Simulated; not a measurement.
# ZrTi2: one candidate of a structure search, part 2 of 2

Where does this trial cell of ZrTi2 go when cell and atoms are let free?

DFT PBE, scalar-relativistic, plane waves, PAW. Earlier steps stand in the parts before.

## 5. Final relaxation

The end of the coarse run is made exact in the group found at a tolerance of 0.06 Å and reduced to its primitive cell.

Contents of input.yaml:

```yaml
crystal:
  lattice:
    - [0.0, 3.2140098779, 3.2140098779]
    - [3.2140098779, 0.0, 3.2140098779]
    - [3.2140098779, 3.2140098779, 0.0]
  atoms:
    - { symbol: Zr, position: [0.0, 0.0, 0.0] }
    - { symbol: Ti, position: [0.25, 0.25, 0.25] }
    - { symbol: Ti, position: [0.75, 0.75, 0.75] }
basis:
  ecutwfc: 420
kpoints:
  mp_grid: { grid: [12, 12, 12] }
hamiltonian:
  xc: pbe
scf:
  occupations: { method: gaussian, width: 0.1 }
output:
  forces: true
  stress: true
  eigenvalues: true
relax:
  adjacent_minimum: "off"
  f_tol: 0.01
  max_steps: 80
  cell: { stress_tol: 0.05 }
```

Launch:

```console
$ dft run input.yaml --threads 1 --pin off --max-ram 2048MiB --backend cpu --events-out ev --progress --plain --runs-dir out
```

Standard output:

```text
Warning: RAYON_NUM_THREADS=1 ignored (pool sized by the plan → 1); use --threads N
Engine: dft, aarch64-unknown-linux-gnu
Pseudopotentials: kind: paw
Pseudopotential: Zr, paw, valence charge 12, recommended cutoff 420 eV (normal), Zr.paw
Pseudopotential: Ti, paw, valence charge 12, recommended cutoff 420 eV (normal), Ti.paw
Functional definition: PBE
  parameter kappa = 0.804
  parameter beta = 0.06672455060314922
  exchange = pbe_x(kappa = kappa, mu = beta*pi^2/3)
  correlation = pbe_c(beta = beta)
Crystal: 3 atoms, lattice volume = 66.401 Å³
Basis set: ecut = 420 eV, 1291 PW (Γ), exchange–correlation on 64×64×64 points (8 copies of the dense FFT grid, shifted against one another)
Bands: 22, of which v1, the nominal top of the filled ones, is band 18 counted from 1 (17 counted from 0)
Symmetry: 48 space group operations
Space group: Fm-3m (ITA 225), of the structure as read, at distance tolerance 4.0e-5 Å
k-points: 72 of 1728
Non-local potential: Zr, projectors of the file, l = 0: 3, l = 1: 2, l = 2: 2, l = 3: 2
Non-local potential: Ti, projectors of the file, l = 0: 3, l = 1: 2, l = 2: 3, l = 3: 1
PAW form: soft (Blöchl's): semilocal exchange-correlation on the pseudo side does not see the compensation charge
PAW one-centre angular grid: Zr, 590 points (default); XC on 64 Gauss nodes
PAW one-centre angular grid: Ti, 590 points (default); XC on 64 Gauss nodes
Initial density: superposition of atomic densities (neutral atoms: chi_scale 0, normalization atom), corrected by the library's trained network
Initial wavefunctions: pseudopotential atomic-orbital guess
Functional: x = pbe(κ = 0.804, μ = 0.2195149727645171), c = pbe(β = 0.06672455060314922)
SCF iter   1: F=—  HF=-9180.202157 eV  |F-HF|=—  |Δ(HF+E_count)|=         —  Δρ=4.47e-3  dr2=2.02e-2  ethr=1.77e-3  ⟨swp⟩=4.0  Hψ=6497  notcnv=0
preconditioner: auto → Kerker (q_TF=auto, 2.464 Å⁻¹)  [metal: Δε(μ)=0.006 eV  Ē_g=2.060 eV  σ=0.100 eV  W_gap=0.03  n_scr=14 (ndim 8)  ℏωp=15.8 eV  f_vac=0.000  D(μ)=4.42/eV (n_scr^D=58)]
SCF iter   2: F=—  HF=-9180.201876 eV  |F-HF|=—  |Δ(HF+E_count)|=   2.81e-4  Δρ=2.58e-3  dr2=5.55e-3  ethr=5.62e-5  ⟨swp⟩=1.5  Hψ=2234  notcnv=0
SCF iter   3: F=—  HF=-9180.202076 eV  |F-HF|=—  |Δ(HF+E_count)|=   2.00e-4  Δρ=4.56e-4  dr2=9.47e-5  ethr=1.54e-5  ⟨swp⟩=2.0  Hψ=2007  notcnv=0
SCF iter   4: F=—  HF=-9180.202121 eV  |F-HF|=—  |Δ(HF+E_count)|=   4.49e-5  Δρ=8.38e-5  dr2=3.03e-6  ethr=2.63e-7  ⟨swp⟩=2.2  Hψ=2267  notcnv=0
SCF iter   5: F=—  HF=-9180.202123 eV  |F-HF|=—  |Δ(HF+E_count)|=   1.86e-6  Δρ=3.17e-5  dr2=7.22e-7  ethr=8.40e-9  ⟨swp⟩=2.1  Hψ=2769  notcnv=0
SCF iter   6: F=—  HF=-9180.202123 eV  |F-HF|=—  |Δ(HF+E_count)|=   1.06e-7  Δρ=1.03e-5  dr2=1.00e-7  ethr=2.78e-10  ⟨swp⟩=3.1  Hψ=5831  notcnv=0
SCF iter   7: F=-9180.202123 eV  HF=-9180.202123 eV  |F-HF|=2.99e-9  |Δ(HF+E_count)|=   1.86e-9  Δρ=2.70e-6  dr2=7.55e-9  ethr=2.78e-10  ⟨swp⟩=3.2  Hψ=4543  notcnv=0
SCF 1 converged in 7 iterations: F = -9180.202123 eV  dr2 = 7.55e-9
relax step   1: F+E_penalty+E_count = -9180.20212296 eV  Δ(F+E_penalty+E_count) = +0.000e0 eV  max|allowed force component| = 4.934e-17 eV/Å  Δτ_max = 0.0000 Å  P = -0.176 GPa  Ω = 66.401 Å³  (7 SCF iters, dr2 threshold 1.00e-7 eV, accepted)
Crystal: 3 atoms, lattice volume = 66.125 Å³
Initial density: handed on by an earlier stage of this run
Initial wavefunctions: those handed on with the density
iter 1 solved again at ethr=4.95e-7 eV; its pass at ethr=3.10e-3 eV (dr2=1.78e-4 eV) is discarded
SCF iter   1: F=—  HF=-9180.202242 eV  |F-HF|=—  |Δ(HF+E_count)|=         —  Δρ=3.81e-4  dr2=2.11e-4  ethr=4.95e-7  ⟨swp⟩=2.3  Hψ=9151  notcnv=0
preconditioner: auto → Kerker (q_TF=auto, 2.465 Å⁻¹)  [metal: Δε(μ)=0.005 eV  Ē_g=2.071 eV  σ=0.100 eV  W_gap=0.03  n_scr=14 (ndim 8)  ℏωp=15.8 eV  f_vac=0.000  D(μ)=4.48/eV (n_scr^D=58)]
SCF iter   2: F=—  HF=-9180.202219 eV  |F-HF|=—  |Δ(HF+E_count)|=   2.23e-5  Δρ=1.43e-4  dr2=3.28e-5  ethr=4.95e-7  ⟨swp⟩=2.0  Hψ=1943  notcnv=0
SCF iter   3: F=—  HF=-9180.202214 eV  |F-HF|=—  |Δ(HF+E_count)|=   5.28e-6  Δρ=5.91e-5  dr2=6.24e-6  ethr=9.10e-8  ⟨swp⟩=1.9  Hψ=1857  notcnv=0
SCF iter   4: F=—  HF=-9180.202212 eV  |F-HF|=—  |Δ(HF+E_count)|=   1.59e-6  Δρ=2.00e-5  dr2=5.80e-7  ethr=1.73e-8  ⟨swp⟩=2.0  Hψ=2007  notcnv=0
iter 5 did not close the SCF: its close was put off for the readings that it lacked (scf_convergence_deferred on its scf_iter line)
SCF iter   5: F=-9180.202212 eV  HF=-9180.202212 eV  |F-HF|=5.83e-9  |Δ(HF+E_count)|=   4.16e-8  Δρ=6.82e-6  dr2=3.34e-8  ethr=1.61e-9  ⟨swp⟩=2.0  Hψ=2010  notcnv=0
SCF iter   6: F=-9180.202212 eV  HF=-9180.202212 eV  |F-HF|=1.80e-9  |Δ(HF+E_count)|=   1.05e-8  Δρ=2.19e-6  dr2=4.59e-9  ethr=9.29e-11  ⟨swp⟩=2.0  Hψ=5045  notcnv=0
SCF 2 converged in 6 iterations: F = -9180.202212 eV  dr2 = 4.59e-9
relax step   2: F+E_penalty+E_count = -9180.20221233 eV  Δ(F+E_penalty+E_count) = -8.937e-5 eV  max|allowed force component| = 3.069e-16 eV/Å  Δτ_max = 0.0000 Å  P = +0.101 GPa  Ω = 66.125 Å³  energy of the carried Pulay correction = +2.428e-5 eV  (6 SCF iters, dr2 threshold 7.75e-8 eV, accepted)
Crystal: 3 atoms, lattice volume = 66.225 Å³
iter 1 solved again at ethr=6.75e-8 eV; its pass at ethr=3.10e-3 eV (dr2=2.43e-5 eV) is discarded
SCF iter   1: F=—  HF=-9180.202238 eV  |F-HF|=—  |Δ(HF+E_count)|=         —  Δρ=1.41e-4  dr2=2.87e-5  ethr=6.75e-8  ⟨swp⟩=2.4  Hψ=9103  notcnv=0
preconditioner: auto → Kerker (q_TF=auto, 2.465 Å⁻¹)  [metal: Δε(μ)=0.005 eV  Ē_g=2.067 eV  σ=0.100 eV  W_gap=0.03  n_scr=14 (ndim 8)  ℏωp=15.8 eV  f_vac=0.000  D(μ)=4.52/eV (n_scr^D=58)]
SCF iter   2: F=—  HF=-9180.202236 eV  |F-HF|=—  |Δ(HF+E_count)|=   1.86e-6  Δρ=5.22e-5  dr2=4.34e-6  ethr=6.75e-8  ⟨swp⟩=2.0  Hψ=1944  notcnv=0
SCF iter   3: F=—  HF=-9180.202235 eV  |F-HF|=—  |Δ(HF+E_count)|=   7.42e-7  Δρ=2.15e-5  dr2=8.21e-7  ethr=1.21e-8  ⟨swp⟩=1.9  Hψ=1862  notcnv=0
SCF iter   4: F=—  HF=-9180.202235 eV  |F-HF|=—  |Δ(HF+E_count)|=   2.12e-7  Δρ=7.15e-6  dr2=7.52e-8  ethr=2.28e-9  ⟨swp⟩=2.0  Hψ=2009  notcnv=0
iter 5 did not close the SCF: its close was put off for the readings that it lacked (scf_convergence_deferred on its scf_iter line)
SCF iter   5: F=-9180.202235 eV  HF=-9180.202235 eV  |F-HF|=8.02e-10  |Δ(HF+E_count)|=   6.30e-9  Δρ=2.50e-6  dr2=4.58e-9  ethr=2.09e-10  ⟨swp⟩=2.0  Hψ=2011  notcnv=0
SCF iter   6: F=-9180.202235 eV  HF=-9180.202235 eV  |F-HF|=2.40e-10  |Δ(HF+E_count)|=   1.40e-9  Δρ=8.09e-7  dr2=6.30e-10  ethr=1.27e-11  ⟨swp⟩=2.0  Hψ=4734  notcnv=0
SCF 3 converged in 6 iterations: F = -9180.202235 eV  dr2 = 6.30e-10
relax step   3: F+E_penalty+E_count = -9180.20223506 eV  Δ(F+E_penalty+E_count) = -2.274e-5 eV  max|allowed force component| = 8.018e-17 eV/Å  Δτ_max = 0.0000 Å  P = -0.000 GPa  Ω = 66.225 Å³  energy of the carried Pulay correction = +1.543e-5 eV  (6 SCF iters, dr2 threshold 2.56e-8 eV, accepted)
Initial wavefunctions: pseudopotential atomic-orbital guess (no wavefunctions were taken with the density)
iter 1 solved again at ethr=1.69e-7 eV; its pass at ethr=3.10e-3 eV (dr2=6.09e-5 eV) is discarded
SCF iter   1: F=—  HF=-9180.202219 eV  |F-HF|=—  |Δ(HF+E_count)|=         —  Δρ=2.35e-6  dr2=9.28e-10  ethr=1.69e-7  ⟨swp⟩=3.1  Hψ=10353  notcnv=0
eigensolver tolerance schedule: the retry pair's looser diagonalisation over-reported the residual by 65607.38 of it (diagonalisation noise at an unbounded share of the residual, at the tolerance the schedule requests for it); recorded, not acted on — ethr = c·dr2/N_el stays at c = 1.0e-1
SCF iter   2: F=—  HF=-9180.202220 eV  |F-HF|=—  |Δ(HF+E_count)|=   9.80e-7  Δρ=1.45e-6  dr2=3.70e-10  ethr=2.58e-12  ⟨swp⟩=3.6  Hψ=4026  notcnv=0
SCF iter   3: F=—  HF=-9180.202220 eV  |F-HF|=—  |Δ(HF+E_count)|=  2.46e-10  Δρ=4.40e-7  dr2=5.85e-11  ethr=1.03e-12  ⟨swp⟩=3.0  Hψ=2988  notcnv=0
iter 4 did not close the SCF: its close was put off for the readings that it lacked (scf_convergence_deferred on its scf_iter line)
SCF iter   4: F=-9180.202220 eV  HF=-9180.202220 eV  |F-HF|=1.82e-12  |Δ(HF+E_count)|=  6.37e-11  Δρ=1.16e-7  dr2=1.45e-11  ethr=1.00e-12  ⟨swp⟩=1.1  Hψ=1593  notcnv=0
iter 5 did not close the SCF: its close was put off for the readings that it lacked (scf_convergence_deferred on its scf_iter line)
SCF iter   5: F=-9180.202220 eV  HF=-9180.202220 eV  |F-HF|=0.00e0  |Δ(HF+E_count)|=    0.00e0  Δρ=6.33e-8  dr2=4.28e-12  ethr=1.00e-12  ⟨swp⟩=1.0  Hψ=1584  notcnv=0
iter 6 did not close the SCF: its close was put off for the readings that it lacked (scf_convergence_deferred on its scf_iter line)
SCF iter   6: F=-9180.202220 eV  HF=-9180.202220 eV  |F-HF|=1.82e-12  |Δ(HF+E_count)|=  3.64e-12  Δρ=1.62e-8  dr2=3.74e-13  ethr=1.00e-12  ⟨swp⟩=1.0  Hψ=1584  notcnv=0
iter 7 did not close the SCF: its close was put off for the readings that it lacked (scf_convergence_deferred on its scf_iter line)
SCF iter   7: F=-9180.202220 eV  HF=-9180.202220 eV  |F-HF|=1.82e-12  |Δ(HF+E_count)|=    0.00e0  Δρ=5.96e-9  dr2=2.51e-14  ethr=1.00e-12  ⟨swp⟩=1.0  Hψ=1584  notcnv=0
SCF iter   8: F=-9180.202220 eV  HF=-9180.202220 eV  |F-HF|=0.00e0  |Δ(HF+E_count)|=    0.00e0  Δρ=3.39e-9  dr2=8.49e-15  ethr=1.00e-12  ⟨swp⟩=2.4  Hψ=4358  notcnv=0
SCF 4 converged in 8 iterations: F = -9180.202220 eV  dr2 = 8.49e-15
relax step   4: F+E_penalty+E_count = -9180.20221997 eV  Δ(F+E_penalty+E_count) = +1.509e-5 eV  max|allowed force component| = 6.168e-17 eV/Å  Δτ_max = 0.0000 Å  P = -0.000 GPa  Ω = 66.225 Å³  stress off target by 6.15e-5 GPa  SCF on the basis re-selected at this cell (its energy is not comparable with the rows above)  (8 SCF iters)
basis re-selected at this cell: Δ(F+E_penalty+E_count) = +1.509e-5 eV, ΔP = +0.000 GPa vs the last step (what re-selecting the basis moved, of the pressure what is left beyond the Pulay correction that the steps carried, after the strain that the cell walked since its last selection, with what the two solves' SCF thresholds leave and, on support functions, any second-order correction that the steps lacked; it is no measure of the basis error at this ecutwfc). This SCF's stress stands 6.15e-5 GPa from its target on what of the cell is left free (relax.cell.stress_tol is 5.00e-2 GPa) and its largest allowed force component is 6.17e-17 eV/Å (relax.f_tol is 1.00e-2 eV/Å): within both
SCF converged after 8 iterations
Free energy (F): -9180.202220 eV
Harris-Foulkes:  -9180.202220 eV  (|F-HF|=0.00e0)
Internal energy: -9180.179631 eV  (E = F + TS)
E sigma→0 (E₀):  -9180.190925 eV
Entropy (-TS):   -0.022589 eV (-7.530 meV/atom)
Fermi energy:    11.138009 eV
--- Per-component energies (eV) ---
  E_band       = -484.255773
  E_kinetic    = 879.575691
  E_local      = -2723.830132  (includes V_loc(G=0)·N_el)
  E_nonlocal   = 102.874593
  E_hartree    = 1057.655870
  E_xc         = -354.923921
  E_vxc        = -432.702533  (∫ρ·V_xc dr)
  E_paw        = -5051.431432  (= ΣΔE_a)
  E_vpaw       = -425.485400  (= ΣTr[D̂ρ^β])
  E_aug_tail   = 0.000265  (compensation charges beyond the density's cutoff)
  E_ewald      = -3090.100564
  E_smearing   = -0.022589  (= −TS)
  E_closure    = -0.000000  (closes the sum)
  Σ components = -9180.202220   (vs F -9180.202220, Δ=0.00e0)
--- Forces (eV/Å), atoms counted from 1 ---
  atom   1  Zr    -0.00000000     0.00000000    -0.00000000
  atom   2  Ti    -0.00000000     0.00000000    -0.00000000
  atom   3  Ti    -0.00000000    -0.00000000    -0.00000000
  max |Σ_I F_I| component: 1.48e-16 eV/Å
--- Stress (GPa, compression-positive) ---
       -0.000062       0.000000       0.000000
        0.000000      -0.000062       0.000000
        0.000000       0.000000      -0.000062
  P = ⅓ Tr σ = -0.0001 GPa (-0.001 kbar)
--- Band table (eV; the first three rows and the last of 72) ---
  k-point 0: bands = ["-45.4805", "-45.4412", "-36.4299", "-21.8048", "-21.8048", "-21.8048", "-21.7008", "-21.7008", "-21.7008", "-14.6146", "-14.6146", "-14.6146", "6.1722", "9.5774", "9.5774", "11.1105", "11.1105", "11.1105", "11.1974", "11.1974", "11.1974", "13.9232"]
  k-point 1: bands = ["-45.4797", "-45.4418", "-36.4302", "-21.8044", "-21.8033", "-21.8033", "-21.7028", "-21.7028", "-21.7010", "-14.6158", "-14.6140", "-14.6140", "6.2686", "9.6098", "9.6098", "10.9258", "11.0555", "11.0555", "11.2681", "11.2681", "11.3345", "13.7352"]
  k-point 2: bands = ["-45.4776", "-45.4436", "-36.4311", "-21.8025", "-21.7988", "-21.7988", "-21.7085", "-21.7085", "-21.7024", "-14.6188", "-14.6121", "-14.6121", "6.5500", "9.7055", "9.7055", "10.7367", "10.9719", "10.9719", "11.3454", "11.3970", "11.3970", "13.3830"]
  k-point 71: bands = ["-45.4597", "-45.4597", "-36.4361", "-21.8483", "-21.8163", "-21.7602", "-21.7602", "-21.6734", "-21.6710", "-14.6221", "-14.6221", "-14.5939", "9.2750", "9.3594", "9.3594", "10.2139", "11.1455", "11.4955", "11.4955", "11.6211", "12.0569", "12.0569"]
--- Relaxed structure (3 steps of the walk, 3 accepted, 1 SCFs on fresh bases) ---
  F+E_penalty+E_count = -9180.20221997 eV   max|allowed force component| = 6.168e-17 eV/Å   (the final SCF, on the basis selected at the relaxed cell)
  cell:  # Å, volume = 66.2252 Å³
    - [-3.885221175082888e-34, 3.2111779117480577, 3.2111779117480577]
    - [3.2111779117480577, -6.2418307402970984e-34, 3.2111779117480577]
    - [3.2111779117480577, 3.2111779117480577, -2.229225264391821e-34]
  atoms:
    - { symbol: Zr, position: [1.5209613134191417e-34, -1.2754436185033295e-34, -7.802469118087252e-35] }
    - { symbol: Ti, position: [0.25, 0.25, 0.25] }
    - { symbol: Ti, position: [0.75, 0.75, 0.75] }
```

Run time: 26 s. Hardware: 1 thread of Arm Neoverse V1, shared host; peak memory 0.41 GiB.

The steps of the relaxation:

```csv
step,energy from step 1 (eV/cell),largest force component (eV/Å),pressure (GPa),volume (Å³)
1,0.0000,0.0000,-0.18,66.40
2,-0.0001,0.0000,0.10,66.12
3,-0.0001,0.0000,0.00,66.23
4,-0.0001,0.0000,0.00,66.23
```

Step 1 is the start. Step 4 repeats the geometry before it on a plane-wave basis chosen anew for that cell, so its energy need not be comparable with the rows above.

Lengths and angles in the start's conventional setting:

|  | before | after | change |
| --- | --- | --- | --- |
| a (Å) | 6.428 | 6.422 | -0.1 % |
| b (Å) | 6.428 | 6.422 | -0.1 % |
| c (Å) | 6.428 | 6.422 | -0.1 % |
| volume (Å³/atom) | 22.13 | 22.08 | -0.3 % |
| shortest distance (Å) | 2.783 | 2.781 | -0.1 % |
| space group (0.01 Å) | Fm-3m | Fm-3m | same |

The run keeps the 48 symmetry operations of the start, so it could not have lowered the symmetry.

## 6. Variant: basis.precision f64, mp_grid.grid [8, 8, 8], eigensolver.kind davidson, accuracy low

Contents of input.yaml:

```yaml
crystal:
  lattice:
    - [0.0, 3.2111779117, 3.2111779117]
    - [3.2111779117, 0.0, 3.2111779117]
    - [3.2111779117, 3.2111779117, 0.0]
  atoms:
    - { symbol: Zr, position: [0.0, 0.0, 0.0] }
    - { symbol: Ti, position: [0.25, 0.25, 0.25] }
    - { symbol: Ti, position: [0.75, 0.75, 0.75] }
basis:
  ecutwfc: 420
  precision: f64
kpoints:
  mp_grid: { grid: [8, 8, 8] }
hamiltonian:
  xc: pbe
scf:
  occupations: { method: gaussian, width: 0.1 }
  eigensolver: { kind: davidson }
output:
  forces: true
  eigenvalues: true
  stress: true
accuracy: low
```

Launch:

```console
$ dft run input.yaml --threads 1 --pin off --max-ram 2048MiB --backend cpu --events-out ev --progress --plain --runs-dir out
```

Standard output, cut to the lines that bear on the results:

```text
Warning: RAYON_NUM_THREADS=1 ignored (pool sized by the plan → 1); use --threads N
[...]
Pseudopotentials: kind: paw
Pseudopotential: Zr, paw, valence charge 12, recommended cutoff 420 eV (normal), Zr.paw
Pseudopotential: Ti, paw, valence charge 12, recommended cutoff 420 eV (normal), Ti.paw
Functional definition: PBE
[...]
Crystal: 3 atoms, lattice volume = 66.225 Å³
Basis set: ecut = 420 eV, 1291 PW (Γ), exchange–correlation on 64×64×64 points (8 copies of the dense FFT grid, shifted against one another)
Bands: 22, of which v1, the nominal top of the filled ones, is band 18 counted from 1 (17 counted from 0)
Symmetry: 48 space group operations
Space group: Fm-3m (ITA 225), of the structure as read, at distance tolerance 4.0e-5 Å
k-points: 29 of 512
[...]
SCF iter   1: F=—  HF=-9180.200136 eV  |F-HF|=—  |Δ(HF+E_count)|=         —  Δρ=4.48e-3  dr2=2.00e-2  ethr=1.77e-3  ⟨swp⟩=6.5  Hψ=2658  notcnv=1
[...]
the search or the solves at the SCF's close seem to have found levels that the self-consistency loop had missed (the run counts 1). By its estimate they hold under 1e-12 electrons; where the run keeps them, the occupations were computed again with them
[...]
SCF converged after 9 iterations
Free energy (F): -9180.202190 eV
[...]
E sigma→0 (E₀):  -9180.190574 eV
Entropy (-TS):   -0.023232 eV (-7.744 meV/atom)
Fermi energy:    11.152017 eV
[...]
--- Forces (eV/Å), atoms counted from 1 ---
  atom   1  Zr    -0.00000000     0.00000000    -0.00000000
  atom   2  Ti     0.00000000    -0.00000000    -0.00000000
  atom   3  Ti     0.00000000    -0.00000000     0.00000000
[...]
--- Stress (GPa, compression-positive) ---
        0.031166      -0.000000       0.000000
        0.000000       0.031166       0.000000
        0.000000       0.000000       0.031166
  P = ⅓ Tr σ = 0.0312 GPa (0.312 kbar)
--- Band table (eV; the first three rows and the last of 29) ---
[... band rows left out ...]
[...]
```

It took 4.1 s on 1 thread of Arm Neoverse V1, shared host; peak memory 0.34 GiB.

| run | ending | energy change | pressure (GPa) | gap (eV) | force (eV/Å) | cycles | time |
| --- | --- | --- | --- | --- | --- | --- | --- |
| step 5 | converged | 0 | 0.0 | 0.00 | 0.00 | - | 26 s |
| variant | converged | 0.0 meV/atom | 0.0 | 0.00 | 0.00 | 9 | 4.1 s |

Changing the arithmetic precision, k-point mesh, solver and accuracy level hardly moves the energy: 0.0 meV/atom.

## 7. Summary of results

What follows sums up all 2 parts. Changes of volume or cell count from the first structure of part 1.

```
                              quantity                                                                      value
symmetry at the end (tolerance 0.05 Å)                                                space group Fm-3m (No. 225)
                     conventional cell  a = 6.422 Å, b = 6.422 Å, c = 6.422 Å, α = 90.00°, β = 90.00°, γ = 90.00°
                                volume                                                              22.08 Å³/atom
              energy over the elements                                                              +0.99 eV/atom
                       gap on the mesh                                                               none (metal)
```

In words: The space group Fm-3m (No. 225) is kept, and the volume per atom grows by 80.0 % from the first guess. With a positive formation energy it can't be a ground state. No finished test with a distortion of lower symmetry is shown, so the end may be a saddle point. Other magnetic orders were not searched.
